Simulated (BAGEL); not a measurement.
# SiHSClF (SMILES F[Si](S)Cl): UHF/STO-3G (density fitting with qzvpp-jkfit)

Aim: the energy change on altering one bond length of SiHSClF at UHF/STO-3G (density fitting with qzvpp-jkfit), from 2 runs. 

Program for the calculation: BAGEL 1.2.2.

2 further runs of the same task are left out: 2 set aside as unsound or not needed.

**1. Starting point**

SiHSClF: 5 atoms, total charge 0, spin state doublet. As SMILES, `F[Si](S)Cl`. The coordinates come from a PBE0-D4/def2-TZVP relaxation. This is one conformer, not always the lowest.

Bond lengths: F1–Si2 1.595 Å, Si2–S3 2.126 Å, Si2–Cl4 2.048 Å, S3–H5 1.348 Å. Angles: F1–Si2–S3 109.9°, F1–Si2–Cl4 105.6°, S3–Si2–Cl4 112.7°, Si2–S3–H5 93.2°.

**2. The energy at UHF/STO-3G (density fitting with qzvpp-jkfit)**

hf.json

```json
{ "bagel": [

{
  "title": "molecule",
  "basis": "sto-3g",
  "df_basis": "qzvpp-jkfit",
  "angstrom": true,
  "geometry": [
    { "atom": "F", "xyz": [       1.365900,       0.779800,      -0.805000 ] },
    { "atom": "Si", "xyz": [       0.179200,      -0.285900,      -0.810900 ] },
    { "atom": "S", "xyz": [      -1.537100,       0.537800,       0.134500 ] },
    { "atom": "Cl", "xyz": [       0.909900,      -1.928000,       0.170400 ] },
    { "atom": "H", "xyz": [      -0.867900,       0.822600,       1.269700 ] }
  ]
},

{ "title": "uhf", "nopen": 1 },

{ "title": "print", "file": "orbitals.molden", "orbitals": true }

]}
```

On the command line:

```bash
$ BAGEL_NUM_THREADS=1 BAGEL hf.json > hf.out
```

The log of the run:

```text
* using 1 threads per process

  ===============================================================
  ===============================================================

  *** Geometry ***

  { "atom" : "F", "xyz" : [      2.581177,      1.473608,     -1.521230 ] },
  { "atom" : "Si", "xyz" : [      0.338639,     -0.540273,     -1.532379 ] },
  { "atom" : "S", "xyz" : [     -2.904698,      1.016295,      0.254168 ] },
  { "atom" : "Cl", "xyz" : [      1.719462,     -3.643392,      0.322009 ] },
  { "atom" : "H", "xyz" : [     -1.640093,      1.554489,      2.399385 ] },

  Number of auxiliary basis functions:      479

  Since a DF basis is specified, we compute 2- and 3-index integrals:
    o Being stored without compression. Storage requirement is 0.004 GB

  Number of basis functions:       33
  Number of electrons      :       57

    * METHOD: MOLECULE                             0.17

  *** Open-shell HF ***

  === Nuclear Repulsion ===
   266.5033902774

      * DIIS with orbital gradients will be used.

  === UHF iteration (sto-3g) ===
      0      -1231.92522033          0.02653976           0.06
      1      -1232.02415347          0.00628836           0.06
      2      -1232.03104957          0.00191131           0.06
      3      -1232.03208124          0.00081209           0.06
      4      -1232.03257869          0.00016438           0.06
      5      -1232.03262754          0.00004906           0.06
      6      -1232.03263847          0.00002170           0.06
      7      -1232.03264219          0.00001028           0.07
      8      -1232.03264310          0.00000284           0.06
      9      -1232.03264313          0.00000097           0.06
     10      -1232.03264313          0.00000048           0.06
     11      -1232.03264313          0.00000011           0.07
     12      -1232.03264313          0.00000004           0.06
     13      -1232.03264313          0.00000002           0.06
     14      -1232.03264313          0.00000001           0.06
     15      -1232.03264313          0.00000000           0.07
    * SCF iteration converged.

    * S^2 (UHF) is 0.7530

    * Permanent dipole moment:
           (    0.364822,    -0.613928,     0.545444) a.u.

    * METHOD: UHF                                  1.08

    * METHOD: PRINT                                0.00

  ===============================================================
```

Run time: 1.4 s. Hardware: 1 thread of Arm Neoverse V1, shared host; peak memory 0.085 GiB.

**3. The distorted shape at the same level**

hf.json

```json
{ "bagel" : [

{
  "title" : "molecule",
  "basis" : "sto-3g",
  "df_basis" : "qzvpp-jkfit",
  "angstrom" : true,
  "geometry" : [
    { "atom" : "F", "xyz" : [    1.031293,    0.637397,   -1.372611 ] },
    { "atom" : "Si", "xyz" : [   -0.155407,   -0.428303,   -1.378511 ] },
    { "atom" : "S", "xyz" : [   -1.871707,    0.395397,   -0.433111 ] },
    { "atom" : "Cl", "xyz" : [    0.575293,   -2.070403,   -0.397211 ] },
    { "atom" : "H", "xyz" : [   -0.867900,    0.822600,    1.269700 ] }
  ]
},
{ "title" : "uhf", "nopen" : 1 },
{ "title" : "print", "file" : "orbitals.molden", "orbitals" : true }

]}
```

On the command line:

```bash
$ BAGEL_NUM_THREADS=1 BAGEL hf.json > hf.out
```

The log of the run:

```text
* using 1 threads per process

  ===============================================================
  ===============================================================

  *** Geometry ***

  { "atom" : "F", "xyz" : [      1.948861,      1.204506,     -2.593859 ] },
  { "atom" : "Si", "xyz" : [     -0.293677,     -0.809375,     -2.605008 ] },
  { "atom" : "S", "xyz" : [     -3.537014,      0.747192,     -0.818461 ] },
  { "atom" : "Cl", "xyz" : [      1.087146,     -3.912495,     -0.750620 ] },
  { "atom" : "H", "xyz" : [     -1.640093,      1.554489,      2.399385 ] },

  Number of auxiliary basis functions:      479

  Since a DF basis is specified, we compute 2- and 3-index integrals:
    o Being stored without compression. Storage requirement is 0.004 GB

  Number of basis functions:       33
  Number of electrons      :       57

    * METHOD: MOLECULE                             0.18

  *** Open-shell HF ***

  === Nuclear Repulsion ===
   263.7641957663

      * DIIS with orbital gradients will be used.

  === UHF iteration (sto-3g) ===
      0      -1231.75881137          0.02901106           0.06
      1      -1231.87847452          0.00877023           0.06
      2      -1231.89424992          0.00280222           0.06
      3      -1231.89939636          0.00111087           0.06
      4      -1231.90757859          0.00078135           0.06
      5      -1231.91412686          0.00076168           0.06
      6      -1231.92185651          0.00068055           0.05
      7      -1231.93021208          0.00029757           0.06
      8      -1231.93037241          0.00012453           0.06
      9      -1231.93029390          0.00012083           0.06
     10      -1231.93041237          0.00002273           0.06
     11      -1231.93041250          0.00001424           0.06
     12      -1231.93041382          0.00000491           0.06
     13      -1231.93041386          0.00000389           0.05
     14      -1231.93041389          0.00000276           0.06
     15      -1231.93041392          0.00000151           0.07
     16      -1231.93041392          0.00000059           0.06
     17      -1231.93041392          0.00000034           0.05
     18      -1231.93041392          0.00000014           0.05
     19      -1231.93041392          0.00000006           0.06
     20      -1231.93041392          0.00000003           0.05
     21      -1231.93041392          0.00000002           0.05
     22      -1231.93041392          0.00000001           0.06
     23      -1231.93041392          0.00000001           0.06
    * SCF iteration converged.

    * S^2 (UHF) is 1.3525

    * Permanent dipole moment:
           (    0.491279,    -0.555534,     0.752404) a.u.

    * METHOD: UHF                                  1.50

    * METHOD: PRINT                                0.00

  ===============================================================
```

It took 1.8 s on 1 thread of Arm Neoverse V1, shared host; peak memory 0.085 GiB.

**4. Summary of results**

At UHF/STO-3G (density fitting with qzvpp-jkfit):

| quantity | value |
| --- | --- |
| first shape: total energy | -1232.03264 Eh |
| first shape: dipole moment | 2.28 D |
| first shape: ⟨S²⟩ | 0.753 |
| distorted shape: total energy | -1231.93041 Eh |
| distorted shape: dipole moment | 2.69 D |
| distorted shape: ⟨S²⟩ | 1.353 |
| energy change with the S3–H5 bond stretched from 1.348 to 2.022 Å | 2.782 eV |

**Reading.** With the S3–H5 bond stretched from 1.348 to 2.022 Å the energy rises by 2.78 eV (268 kJ/mol). The first shape isn't relaxed at this level, so the change isn't measured from a minimum. The minimal basis adds a large error of its own. ⟨S²⟩ (distorted shape) is 1.35 where a pure doublet has 0.75: the reference is spin-contaminated.
